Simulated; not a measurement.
# ZnSeO3: one candidate of a structure search, part 2 of 3

Aim: relax a trial structure of ZnSeO3 and see where it ends.

DFT PBE, scalar-relativistic, plane waves, PAW. The steps go on from the part before.

### Step 4. Coarse relaxation

Contents of input.yaml:

```yaml
crystal:
  lattice:
    - [2.79177976, 1.6118348, 2.30339261]
    - [-2.79177976, 1.6118348, 2.30339261]
    - [0.0, -3.22366959, 2.30339261]
  atoms:
    - { symbol: Zn, position: [0.5, 0.5, 0.5] }
    - { symbol: Se, position: [0.0, 0.0, 0.0] }
    - { symbol: O, position: [0.0, 0.5, 0.5] }
    - { symbol: O, position: [0.5, 0.0, 0.5] }
    - { symbol: O, position: [0.5, 0.5, 0.0] }
basis:
  ecutwfc: 420
kpoints:
  mp_grid: { grid: [6, 6, 6] }
hamiltonian:
  xc: pbe
scf:
  occupations: { method: gaussian, width: 0.1 }
  lower_state_search: "off"
output:
  forces: true
  stress: true
  eigenvalues: true
relax:
  adjacent_minimum: "off"
  f_tol: 0.04
  max_steps: 70
  cell: { stress_tol: 0.4 }
```

Launch:

```
> dft run input.yaml --threads 1 --pin off --max-ram 2560MiB --backend cpu --events-out ev --progress --plain --runs-dir out
```

The log of the run:

```text
Warning: RAYON_NUM_THREADS=1 ignored (pool sized by the plan → 1); use --threads N
Engine: dft, x86_64-unknown-linux-gnu
Pseudopotentials: kind: paw
Pseudopotential: Zn, paw, valence charge 12, recommended cutoff 420 eV (normal), Zn.paw
Pseudopotential: Se, paw, valence charge 16, recommended cutoff 420 eV (normal), Se.paw
Pseudopotential: O, paw, valence charge 6, recommended cutoff 420 eV (normal), O.paw
Functional definition: PBE
  parameter kappa = 0.804
  parameter beta = 0.06672455060314922
  exchange = pbe_x(kappa = kappa, mu = beta*pi^2/3)
  correlation = pbe_c(beta = beta)
Crystal: 5 atoms, lattice volume = 62.190 Å³
Basis set: ecut = 420 eV, 1219 PW (Γ), exchange–correlation on 54×54×54 points (8 copies of the dense FFT grid, shifted against one another)
Bands: 28, of which v1, the nominal top of the filled ones, is band 23 counted from 1 (22 counted from 0)
Symmetry: 12 space group operations
Space group: R-3m (ITA 166), of the structure as read, at distance tolerance 4.0e-5 Å
k-points: 32 of 216
Non-local potential: Zn, projectors of the file, l = 0: 2, l = 1: 2, l = 2: 3, l = 3: 1
Non-local potential: Se, projectors of the file, l = 0: 2, l = 1: 2, l = 2: 3, l = 3: 1
Non-local potential: O, projectors of the file, l = 0: 2, l = 1: 2, l = 2: 1
PAW form: soft (Blöchl's): semilocal exchange-correlation on the pseudo side does not see the compensation charge
PAW one-centre angular grid: Zn, 590 points (default); XC on 64 Gauss nodes
PAW one-centre angular grid: Se, 590 points (default); XC on 64 Gauss nodes
PAW one-centre angular grid: O, 110 points (default); XC on 64 Gauss nodes
Initial density: superposition of atomic densities (neutral atoms: chi_scale 0, normalization atom), corrected by the library's trained network
Initial wavefunctions: pseudopotential atomic-orbital guess
Functional: x = pbe(κ = 0.804, μ = 0.2195149727645171), c = pbe(β = 0.06672455060314922)
SCF iter   1: F=—  HF=-10481.820393 eV  |F-HF|=—  |Δ(HF+E_count)|=         —  Δρ=8.36e-3  dr2=6.06e-2  ethr=1.77e-3  ⟨swp⟩=5.4  Hψ=3875  notcnv=0
preconditioner: auto → Kerker (q_TF=auto, 2.595 Å⁻¹)  [metal: Δε(μ)=0.001 eV  Ē_g=10.685 eV  σ=0.100 eV  W_gap=0.01  n_scr=18 (ndim 8)  ℏωp=28.3 eV  f_vac=0.000  D(μ)=5.98/eV (n_scr^D=80)]
SCF iter   2: F=—  HF=-10481.814807 eV  |F-HF|=—  |Δ(HF+E_count)|=   5.59e-3  Δρ=4.13e-3  dr2=1.91e-2  ethr=1.32e-4  ⟨swp⟩=1.2  Hψ=1161  notcnv=0
SCF iter   3: F=—  HF=-10481.812684 eV  |F-HF|=—  |Δ(HF+E_count)|=   2.12e-3  Δρ=1.53e-3  dr2=1.23e-3  ethr=4.16e-5  ⟨swp⟩=1.0  Hψ=886  notcnv=0
SCF iter   4: F=—  HF=-10481.812370 eV  |F-HF|=—  |Δ(HF+E_count)|=   3.14e-4  Δρ=4.31e-4  dr2=1.30e-4  ethr=2.67e-6  ⟨swp⟩=2.0  Hψ=1249  notcnv=0
SCF iter   5: F=—  HF=-10481.812385 eV  |F-HF|=—  |Δ(HF+E_count)|=   1.48e-5  Δρ=1.12e-4  dr2=7.97e-6  ethr=2.84e-7  ⟨swp⟩=2.1  Hψ=1283  notcnv=0
SCF iter   6: F=—  HF=-10481.812416 eV  |F-HF|=—  |Δ(HF+E_count)|=   3.12e-5  Δρ=3.31e-5  dr2=1.39e-6  ethr=1.73e-8  ⟨swp⟩=2.0  Hψ=1606  notcnv=0
SCF iter   7: F=—  HF=-10481.812416 eV  |F-HF|=—  |Δ(HF+E_count)|=   3.35e-7  Δρ=2.06e-5  dr2=1.02e-7  ethr=3.02e-9  ⟨swp⟩=2.1  Hψ=1557  notcnv=0
SCF iter   8: F=-10481.812416 eV  HF=-10481.812416 eV  |F-HF|=3.83e-9  |Δ(HF+E_count)|=   1.19e-7  Δρ=6.61e-6  dr2=2.72e-8  ethr=2.17e-10  ⟨swp⟩=4.9  Hψ=3167  notcnv=0
SCF 1 converged in 8 iterations: F = -10481.812416 eV  dr2 = 2.72e-8
relax step   1: F+E_penalty+E_count = -10481.81241618 eV  Δ(F+E_penalty+E_count) = +0.000e0 eV  max|allowed force component| = 8.012e-29 eV/Å  Δτ_max = 0.0000 Å  P = -9.690 GPa  Ω = 62.190 Å³  (8 SCF iters, dr2 threshold 1.00e-7 eV, accepted)
Crystal: 5 atoms, lattice volume = 58.859 Å³
Basis set: ecut = 420 eV, 1189 PW (Γ), exchange–correlation on 54×54×54 points (8 copies of the dense FFT grid, shifted against one another)
Initial density: handed on by an earlier stage of this run
Initial wavefunctions: those handed on with the density
iter 1 solved again at ethr=3.22e-4 eV; its pass at ethr=3.10e-3 eV (dr2=1.48e-1 eV) is discarded
SCF iter   1: F=—  HF=-10481.986965 eV  |F-HF|=—  |Δ(HF+E_count)|=         —  Δρ=1.26e-2  dr2=1.48e-1  ethr=3.22e-4  ⟨swp⟩=1.0  Hψ=4272  notcnv=0
preconditioner: auto → Kerker (q_TF=auto, 2.618 Å⁻¹)  [metal: Δε(μ)=0.004 eV  Ē_g=11.108 eV  σ=0.100 eV  W_gap=0.02  n_scr=18 (ndim 8)  ℏωp=29.0 eV  f_vac=0.000  D(μ)=6.25/eV (n_scr^D=80)]
SCF iter   2: F=—  HF=-10481.976600 eV  |F-HF|=—  |Δ(HF+E_count)|=   1.04e-2  Δρ=6.07e-3  dr2=3.86e-2  ethr=3.22e-4  ⟨swp⟩=1.0  Hψ=896  notcnv=0
SCF iter   3: F=—  HF=-10481.973029 eV  |F-HF|=—  |Δ(HF+E_count)|=   3.57e-3  Δρ=2.01e-3  dr2=4.23e-3  ethr=8.40e-5  ⟨swp⟩=1.3  Hψ=906  notcnv=0
SCF iter   4: F=—  HF=-10481.972570 eV  |F-HF|=—  |Δ(HF+E_count)|=   4.59e-4  Δρ=5.70e-4  dr2=2.81e-4  ethr=9.19e-6  ⟨swp⟩=1.7  Hψ=975  notcnv=0
SCF iter   5: F=—  HF=-10481.972551 eV  |F-HF|=—  |Δ(HF+E_count)|=   1.87e-5  Δρ=1.18e-4  dr2=8.56e-6  ethr=6.12e-7  ⟨swp⟩=2.2  Hψ=1359  notcnv=0
SCF iter   6: F=—  HF=-10481.972552 eV  |F-HF|=—  |Δ(HF+E_count)|=   1.02e-6  Δρ=4.25e-5  dr2=2.14e-6  ethr=1.86e-8  ⟨swp⟩=2.7  Hψ=1523  notcnv=0
SCF iter   7: F=-10481.972552 eV  HF=-10481.972552 eV  |F-HF|=6.51e-8  |Δ(HF+E_count)|=   4.34e-8  Δρ=1.28e-5  dr2=1.01e-7  ethr=1.09e-9  ⟨swp⟩=3.1  Hψ=3514  notcnv=0
SCF 2 converged in 7 iterations: F = -10481.972552 eV  dr2 = 1.01e-7
relax step   2: F+E_penalty+E_count = -10481.97255199 eV  Δ(F+E_penalty+E_count) = -1.601e-1 eV  max|allowed force component| = 1.320e-29 eV/Å  Δτ_max = 0.0000 Å  P = -4.050 GPa  Ω = 58.859 Å³  energy of the carried Pulay correction = +1.391e-2 eV  (7 SCF iters, dr2 threshold 5.00e-7 eV, accepted)
Crystal: 5 atoms, lattice volume = 56.674 Å³
Basis set: ecut = 420 eV, 1141 PW (Γ), exchange–correlation on 54×54×54 points (8 copies of the dense FFT grid, shifted against one another)
iter 1 solved again at ethr=1.30e-4 eV; its pass at ethr=3.10e-3 eV (dr2=5.96e-2 eV) is discarded
SCF iter   1: F=—  HF=-10482.012663 eV  |F-HF|=—  |Δ(HF+E_count)|=         —  Δρ=8.43e-3  dr2=5.95e-2  ethr=1.30e-4  ⟨swp⟩=1.0  Hψ=4285  notcnv=0
preconditioner: auto → Kerker (q_TF=auto, 2.635 Å⁻¹)  [metal: Δε(μ)=0.016 eV  Ē_g=11.413 eV  σ=0.100 eV  W_gap=0.09  n_scr=18 (ndim 8)  ℏωp=29.6 eV  f_vac=0.000  D(μ)=5.78/eV (n_scr^D=80)]
SCF iter   2: F=—  HF=-10482.007884 eV  |F-HF|=—  |Δ(HF+E_count)|=   4.78e-3  Δρ=4.06e-3  dr2=1.57e-2  ethr=1.29e-4  ⟨swp⟩=1.0  Hψ=896  notcnv=0
SCF iter   3: F=—  HF=-10482.006234 eV  |F-HF|=—  |Δ(HF+E_count)|=   1.65e-3  Δρ=1.20e-3  dr2=1.45e-3  ethr=3.42e-5  ⟨swp⟩=1.0  Hψ=896  notcnv=0
SCF iter   4: F=—  HF=-10482.006071 eV  |F-HF|=—  |Δ(HF+E_count)|=   1.63e-4  Δρ=3.86e-4  dr2=1.09e-4  ethr=3.15e-6  ⟨swp⟩=2.0  Hψ=1035  notcnv=0
SCF iter   5: F=—  HF=-10482.006012 eV  |F-HF|=—  |Δ(HF+E_count)|=   5.86e-5  Δρ=9.33e-5  dr2=6.33e-6  ethr=2.37e-7  ⟨swp⟩=2.2  Hψ=1304  notcnv=0
SCF iter   6: F=—  HF=-10482.006012 eV  |F-HF|=—  |Δ(HF+E_count)|=   1.25e-8  Δρ=2.72e-5  dr2=7.22e-7  ethr=1.38e-8  ⟨swp⟩=2.3  Hψ=1616  notcnv=0
SCF iter   7: F=-10482.006012 eV  HF=-10482.006012 eV  |F-HF|=1.48e-7  |Δ(HF+E_count)|=   8.64e-8  Δρ=1.26e-5  dr2=1.14e-7  ethr=1.09e-9  ⟨swp⟩=5.3  Hψ=3672  notcnv=0
SCF 3 converged in 7 iterations: F = -10482.006012 eV  dr2 = 1.14e-7
relax step   3: F+E_penalty+E_count = -10482.00601210 eV  Δ(F+E_penalty+E_count) = -3.346e-2 eV  max|allowed force component| = 1.287e-28 eV/Å  Δτ_max = 0.0000 Å  P = +0.759 GPa  Ω = 56.674 Å³  energy of the carried Pulay correction = +2.346e-2 eV  (7 SCF iters, dr2 threshold 5.00e-7 eV, accepted)
Crystal: 5 atoms, lattice volume = 57.004 Å³
iter 1 solved again at ethr=2.92e-6 eV; its pass at ethr=3.10e-3 eV (dr2=1.34e-3 eV) is discarded
SCF iter   1: F=—  HF=-10482.005494 eV  |F-HF|=—  |Δ(HF+E_count)|=         —  Δρ=1.25e-3  dr2=1.29e-3  ethr=2.92e-6  ⟨swp⟩=2.0  Hψ=3844  notcnv=0
preconditioner: auto → Kerker (q_TF=auto, 2.632 Å⁻¹)  [metal: Δε(μ)=0.036 eV  Ē_g=11.251 eV  σ=0.100 eV  W_gap=0.20  n_scr=18 (ndim 8)  ℏωp=29.5 eV  f_vac=0.000  D(μ)=4.79/eV (n_scr^D=56)]
SCF iter   2: F=—  HF=-10482.005378 eV  |F-HF|=—  |Δ(HF+E_count)|=   1.16e-4  Δρ=6.05e-4  dr2=3.42e-4  ethr=2.79e-6  ⟨swp⟩=1.0  Hψ=896  notcnv=0
SCF iter   3: F=—  HF=-10482.005304 eV  |F-HF|=—  |Δ(HF+E_count)|=   7.48e-5  Δρ=1.70e-4  dr2=2.53e-5  ethr=7.43e-7  ⟨swp⟩=1.2  Hψ=984  notcnv=0
SCF iter   4: F=—  HF=-10482.005300 eV  |F-HF|=—  |Δ(HF+E_count)|=   3.28e-6  Δρ=5.99e-5  dr2=1.56e-6  ethr=5.50e-8  ⟨swp⟩=2.0  Hψ=1094  notcnv=0
iter 5 did not close the SCF: its close was put off for the readings that it lacked (scf_convergence_deferred on its scf_iter line)
SCF iter   5: F=-10482.005300 eV  HF=-10482.005300 eV  |F-HF|=1.33e-8  |Δ(HF+E_count)|=   1.56e-7  Δρ=1.05e-5  dr2=7.89e-8  ethr=3.38e-9  ⟨swp⟩=2.3  Hψ=1393  notcnv=0
SCF iter   6: F=-10482.005300 eV  HF=-10482.005300 eV  |F-HF|=7.08e-9  |Δ(HF+E_count)|=   1.65e-8  Δρ=3.72e-6  dr2=8.24e-9  ethr=1.72e-10  ⟨swp⟩=2.1  Hψ=2872  notcnv=0
SCF 4 converged in 6 iterations: F = -10482.005300 eV  dr2 = 8.24e-9
relax step   4: F+E_penalty+E_count = -10482.00530028 eV  Δ(F+E_penalty+E_count) = +7.118e-4 eV  max|allowed force component| = 1.620e-29 eV/Å  Δτ_max = 0.0000 Å  P = -0.036 GPa  Ω = 57.004 Å³  energy of the carried Pulay correction = +2.200e-2 eV  (6 SCF iters, dr2 threshold 5.00e-7 eV, accepted)
Initial wavefunctions: pseudopotential atomic-orbital guess (no wavefunctions were taken with the density)
iter 1 solved again at ethr=8.14e-8 eV; its pass at ethr=3.10e-3 eV (dr2=3.74e-5 eV) is discarded
SCF iter   1: F=—  HF=-10481.990926 eV  |F-HF|=—  |Δ(HF+E_count)|=         —  Δρ=5.84e-4  dr2=3.17e-5  ethr=8.14e-8  ⟨swp⟩=2.8  Hψ=5997  notcnv=0
preconditioner: auto → Kerker (q_TF=auto, 2.632 Å⁻¹)  [metal: Δε(μ)=0.036 eV  Ē_g=11.253 eV  σ=0.100 eV  W_gap=0.20  n_scr=18 (ndim 8)  ℏωp=29.5 eV  f_vac=0.000  D(μ)=4.93/eV (n_scr^D=56)]
SCF iter   2: F=—  HF=-10481.990942 eV  |F-HF|=—  |Δ(HF+E_count)|=   1.62e-5  Δρ=3.35e-4  dr2=1.70e-5  ethr=6.90e-8  ⟨swp⟩=2.0  Hψ=1465  notcnv=0
SCF iter   3: F=—  HF=-10481.990955 eV  |F-HF|=—  |Δ(HF+E_count)|=   1.32e-5  Δρ=9.23e-5  dr2=1.97e-6  ethr=3.70e-8  ⟨swp⟩=2.0  Hψ=1294  notcnv=0
SCF iter   4: F=—  HF=-10481.990956 eV  |F-HF|=—  |Δ(HF+E_count)|=   2.76e-7  Δρ=2.17e-5  dr2=2.00e-7  ethr=4.28e-9  ⟨swp⟩=2.0  Hψ=1307  notcnv=0
SCF iter   5: F=—  HF=-10481.990956 eV  |F-HF|=—  |Δ(HF+E_count)|=   6.99e-8  Δρ=6.94e-6  dr2=6.72e-9  ethr=4.34e-10  ⟨swp⟩=2.1  Hψ=1246  notcnv=0
SCF iter   6: F=-10481.990956 eV  HF=-10481.990956 eV  |F-HF|=5.29e-10  |Δ(HF+E_count)|=   1.03e-8  Δρ=1.72e-6  dr2=7.61e-10  ethr=6.96e-12  ⟨swp⟩=4.1  Hψ=3190  notcnv=0
SCF 5 converged in 6 iterations: F = -10481.990956 eV  dr2 = 7.61e-10
relax step   5: F+E_penalty+E_count = -10481.99095565 eV  Δ(F+E_penalty+E_count) = +1.434e-2 eV  max|allowed force component| = 1.409e-29 eV/Å  Δτ_max = 0.0000 Å  P = -0.462 GPa  Ω = 57.004 Å³  stress off target by 5.50e-1 GPa  SCF on the basis re-selected at this cell (its energy is not comparable with the rows above)  (6 SCF iters)
basis re-selected at this cell: Δ(F+E_penalty+E_count) = +1.434e-2 eV, ΔP = -0.427 GPa vs the last step (what re-selecting the basis moved, of the pressure what is left beyond the Pulay correction that the steps carried, after the strain that the cell walked since its last selection, with what the two solves' SCF thresholds leave and, on support functions, any second-order correction that the steps lacked; it is no measure of the basis error at this ecutwfc). This SCF's stress stands 5.50e-1 GPa from its target on what of the cell is left free (relax.cell.stress_tol is 4.00e-1 GPa) and its largest allowed force component is 1.41e-29 eV/Å (relax.f_tol is 4.00e-2 eV/Å): not within both, so this SCF does not close the relaxation
Crystal: 5 atoms, lattice volume = 56.811 Å³
iter 1 solved again at ethr=1.04e-6 eV; its pass at ethr=3.10e-3 eV (dr2=4.76e-4 eV) is discarded
SCF iter   1: F=—  HF=-10481.992216 eV  |F-HF|=—  |Δ(HF+E_count)|=         —  Δρ=7.98e-4  dr2=4.61e-4  ethr=1.04e-6  ⟨swp⟩=2.0  Hψ=4167  notcnv=0
preconditioner: auto → Kerker (q_TF=auto, 2.634 Å⁻¹)  [metal: Δε(μ)=0.039 eV  Ē_g=11.280 eV  σ=0.100 eV  W_gap=0.22  n_scr=18 (ndim 8)  ℏωp=29.6 eV  f_vac=0.000  D(μ)=4.99/eV (n_scr^D=56)]
SCF iter   2: F=—  HF=-10481.992153 eV  |F-HF|=—  |Δ(HF+E_count)|=   6.35e-5  Δρ=3.69e-4  dr2=1.14e-4  ethr=1.00e-6  ⟨swp⟩=1.0  Hψ=896  notcnv=0
SCF iter   3: F=—  HF=-10481.992139 eV  |F-HF|=—  |Δ(HF+E_count)|=   1.32e-5  Δρ=1.03e-4  dr2=1.04e-5  ethr=2.47e-7  ⟨swp⟩=1.0  Hψ=896  notcnv=0
SCF iter   4: F=—  HF=-10481.992138 eV  |F-HF|=—  |Δ(HF+E_count)|=   1.37e-6  Δρ=3.88e-5  dr2=7.66e-7  ethr=2.26e-8  ⟨swp⟩=2.0  Hψ=1112  notcnv=0
iter 5 did not close the SCF: its close was put off for the readings that it lacked (scf_convergence_deferred on its scf_iter line)
SCF iter   5: F=-10481.992138 eV  HF=-10481.992138 eV  |F-HF|=1.72e-8  |Δ(HF+E_count)|=   1.03e-7  Δρ=1.07e-5  dr2=6.29e-8  ethr=1.67e-9  ⟨swp⟩=2.0  Hψ=1244  notcnv=0
SCF iter   6: F=-10481.992138 eV  HF=-10481.992138 eV  |F-HF|=4.75e-9  |Δ(HF+E_count)|=   5.32e-9  Δρ=3.39e-6  dr2=6.87e-9  ethr=1.37e-10  ⟨swp⟩=2.3  Hψ=2807  notcnv=0
SCF 6 converged in 6 iterations: F = -10481.992138 eV  dr2 = 6.87e-9
relax step   6: F+E_penalty+E_count = -10481.99213800 eV  Δ(F+E_penalty+E_count) = -1.182e-3 eV  max|allowed force component| = 5.364e-29 eV/Å  Δτ_max = 0.0000 Å  P = -0.000 GPa  Ω = 56.811 Å³  energy of the carried Pulay correction = +8.737e-4 eV  (6 SCF iters, dr2 threshold 5.00e-7 eV, accepted)
iter 1 solved again at ethr=7.12e-9 eV; its pass at ethr=3.10e-3 eV (dr2=3.28e-6 eV) is discarded
SCF iter   1: F=—  HF=-10481.991558 eV  |F-HF|=—  |Δ(HF+E_count)|=         —  Δρ=3.48e-5  dr2=2.20e-7  ethr=7.12e-9  ⟨swp⟩=3.3  Hψ=6508  notcnv=0
preconditioner: auto → Kerker (q_TF=auto, 2.634 Å⁻¹)  [metal: Δε(μ)=0.040 eV  Ē_g=11.279 eV  σ=0.100 eV  W_gap=0.22  n_scr=18 (ndim 8)  ℏωp=29.6 eV  f_vac=0.000  D(μ)=4.90/eV (n_scr^D=56)]
SCF iter   2: F=—  HF=-10481.991538 eV  |F-HF|=—  |Δ(HF+E_count)|=   2.02e-5  Δρ=2.49e-5  dr2=1.45e-7  ethr=4.77e-10  ⟨swp⟩=2.2  Hψ=1527  notcnv=0
SCF iter   3: F=—  HF=-10481.991538 eV  |F-HF|=—  |Δ(HF+E_count)|=   3.20e-9  Δρ=1.46e-5  dr2=3.95e-8  ethr=3.14e-10  ⟨swp⟩=1.3  Hψ=910  notcnv=0
iter 4 did not close the SCF: its close was put off for the readings that it lacked (scf_convergence_deferred on its scf_iter line)
SCF iter   4: F=-10481.991538 eV  HF=-10481.991538 eV  |F-HF|=8.55e-11  |Δ(HF+E_count)|=   1.96e-8  Δρ=2.81e-6  dr2=1.99e-9  ethr=8.59e-11  ⟨swp⟩=2.1  Hψ=1337  notcnv=0
iter 5 did not close the SCF: its close was put off for the readings that it lacked (scf_convergence_deferred on its scf_iter line)
SCF iter   5: F=-10481.991538 eV  HF=-10481.991538 eV  |F-HF|=1.42e-10  |Δ(HF+E_count)|=   1.35e-9  Δρ=1.48e-6  dr2=4.99e-10  ethr=4.32e-12  ⟨swp⟩=2.1  Hψ=1549  notcnv=0
SCF iter   6: F=-10481.991538 eV  HF=-10481.991538 eV  |F-HF|=9.28e-11  |Δ(HF+E_count)|=  3.35e-10  Δρ=7.25e-7  dr2=1.78e-10  ethr=1.08e-12  ⟨swp⟩=2.4  Hψ=2951  notcnv=0
SCF 7 converged in 6 iterations: F = -10481.991538 eV  dr2 = 1.78e-10
relax step   7: F+E_penalty+E_count = -10481.99153761 eV  Δ(F+E_penalty+E_count) = +6.004e-4 eV  max|allowed force component| = 6.353e-29 eV/Å  Δτ_max = 0.0000 Å  P = -0.016 GPa  Ω = 56.811 Å³  stress off target by 2.59e-2 GPa  SCF on the basis re-selected at this cell (its energy is not comparable with the rows above)  (6 SCF iters)
basis re-selected at this cell: Δ(F+E_penalty+E_count) = +6.004e-4 eV, ΔP = -0.015 GPa vs the last step (what re-selecting the basis moved, of the pressure what is left beyond the Pulay correction that the steps carried, after the strain that the cell walked since its last selection, with what the two solves' SCF thresholds leave and, on support functions, any second-order correction that the steps lacked; it is no measure of the basis error at this ecutwfc). This SCF's stress stands 2.59e-2 GPa from its target on what of the cell is left free (relax.cell.stress_tol is 4.00e-1 GPa) and its largest allowed force component is 6.35e-29 eV/Å (relax.f_tol is 4.00e-2 eV/Å): within both
SCF converged after 6 iterations
Free energy (F): -10481.991538 eV
Harris-Foulkes:  -10481.991538 eV  (|F-HF|=9.28e-11)
Internal energy: -10481.967043 eV  (E = F + TS)
E sigma→0 (E₀):  -10481.979290 eV
Entropy (-TS):   -0.024495 eV (-4.899 meV/atom)
Fermi energy:    8.438097 eV
--- Per-component energies (eV) ---
  E_band       = -341.115384
  E_kinetic    = 759.658634
  E_local      = -4483.332420  (includes V_loc(G=0)·N_el)
  E_nonlocal   = 164.679771
  E_hartree    = 1961.567119
  E_xc         = -457.509784
  E_vxc        = -425.944586  (∫ρ·V_xc dr)
  E_paw        = -4209.139575  (= ΣΔE_a)
  E_vpaw       = -279.316561  (= ΣTr[D̂ρ^β])
  E_aug_tail   = 0.006184  (compensation charges beyond the density's cutoff)
  E_ewald      = -4217.896972
  E_smearing   = -0.024495  (= −TS)
  E_closure    = -0.000000  (closes the sum)
  Σ components = -10481.991538   (vs F -10481.991538, Δ=0.00e0)
--- Forces (eV/Å), atoms counted from 1 ---
  atom   1  Zn    -0.00000000     0.00000000     0.00000000
  atom   2  Se     0.00000000     0.00000000    -0.00000000
  atom   3  O      0.00000000     0.00000000     0.00000000
  atom   4  O     -0.00000000     0.00000000    -0.00000000
  atom   5  O     -0.00000000     0.00000000    -0.00000000
  max |Σ_I F_I| component: 1.03e-28 eV/Å
--- Stress (GPa, compression-positive) ---
       -0.010319      -0.000000       0.000000
       -0.000000      -0.010319      -0.000000
        0.000000      -0.000000      -0.025873
  P = ⅓ Tr σ = -0.0155 GPa (-0.155 kbar)
--- Band table (eV; the first three rows and the last of 32) ---
  k-point 0: bands = ["-40.8803", "-40.8803", "-40.8788", "-40.8788", "-40.8788", "-10.4812", "-8.3428", "-8.3428", "-3.6917", "2.7410", "2.7410", "2.7411", "3.0570", "3.0570", "3.0576", "3.4599", "3.4599", "6.5305", "6.5316", "6.5316", "7.0272", "7.0272", "7.0282", "10.2409", "10.2433", "10.2433", "15.0759", "17.1831"]
  k-point 1: bands = ["-40.8803", "-40.8802", "-40.8789", "-40.8788", "-40.8788", "-10.3394", "-8.4280", "-8.3347", "-3.8232", "2.2890", "2.5691", "2.5693", "2.7425", "3.3516", "3.3518", "3.4605", "4.2569", "6.4441", "6.4442", "6.6613", "6.8868", "7.0250", "7.0263", "9.6021", "10.0276", "10.0293", "15.6950", "17.6206"]
  k-point 2: bands = ["-40.8803", "-40.8800", "-40.8789", "-40.8789", "-40.8788", "-9.9651", "-8.7034", "-8.3185", "-4.0422", "1.4871", "2.4030", "2.4033", "2.7453", "3.4619", "3.8407", "3.8410", "5.3801", "6.0890", "6.0902", "6.6233", "6.8638", "7.1208", "7.1225", "8.2630", "9.6332", "9.6353", "17.1374", "18.5682"]
  k-point 31: bands = ["-40.8797", "-40.8797", "-40.8790", "-40.8790", "-40.8790", "-8.6526", "-8.6516", "-8.6516", "-4.0439", "1.0191", "1.2238", "1.2238", "1.4528", "1.4528", "1.4529", "4.2892", "4.2892", "4.2892", "8.0936", "8.0940", "8.0940", "9.2486", "9.2486", "10.5461", "10.5476", "10.5476", "18.0658", "18.0658"]
--- Relaxed structure (5 steps of the walk, 5 accepted, 2 SCFs on fresh bases) ---
  F+E_penalty+E_count = -10481.99153761 eV   max|allowed force component| = 6.353e-29 eV/Å   (the final SCF, on the basis selected at the relaxed cell)
  cell:  # Å, volume = 56.8113 Å³
    - [2.7180609702379948, 1.569273234446948, 2.219861694447303]
    - [-2.7180609702379948, 1.569273234446948, 2.219861694447303]
    - [-5.194281923295114e-33, -3.1385464640752176, 2.219861697853742]
  atoms:
    - { symbol: Zn, position: [0.5, 0.5, 0.5000000000000001] }
    - { symbol: Se, position: [-2.646659813755733e-35, 1.7763322021432957e-35, -5.152403406727113e-35] }
    - { symbol: O, position: [-5.551115123125783e-17, 0.49999999999999994, 0.4999999999999999] }
    - { symbol: O, position: [0.49999999999999994, -5.551115123125783e-17, 0.4999999999999999] }
    - { symbol: O, position: [0.5, 0.5, -5.551115123125783e-17] }
```

It took 53 s on 1 thread of Intel Xeon at 2.50GHz (Skylake/Cascade Lake), shared host; peak memory 0.4 GiB.

Step by step:

```csv
step,energy from step 1 (eV/cell),largest force component (eV/Å),pressure (GPa),volume (Å³)
1,0.0000,0.0000,-9.69,62.19
2,-0.1601,0.0000,-4.05,58.86
3,-0.1936,0.0000,0.76,56.67
4,-0.1929,0.0000,-0.04,57.00
5,-0.1785,0.0000,-0.46,57.00
6,-0.1797,0.0000,0.00,56.81
7,-0.1791,0.0000,-0.02,56.81
```

Step 1 is the start. Steps 5, 7 each repeat the geometry before them on a plane-wave basis chosen anew, so the energy can jump there without any move.

Lengths and angles in the start's conventional setting:

|  | before | after | change |
| --- | --- | --- | --- |
| a (Å) | 5.584 | 5.436 | -2.6 % |
| b (Å) | 5.584 | 5.436 | -2.6 % |
| c (Å) | 6.910 | 6.660 | -3.6 % |
| volume (Å³/atom) | 12.44 | 11.36 | -8.6 % |
| shortest distance (Å) | 1.981 | 1.922 | -3.0 % |
| space group (0.01 Å) | R-3m | Pm-3m | changed |

The run keeps the 12 symmetry operations of the start, so it could not have lowered the symmetry.

[end of part 2 of 3]
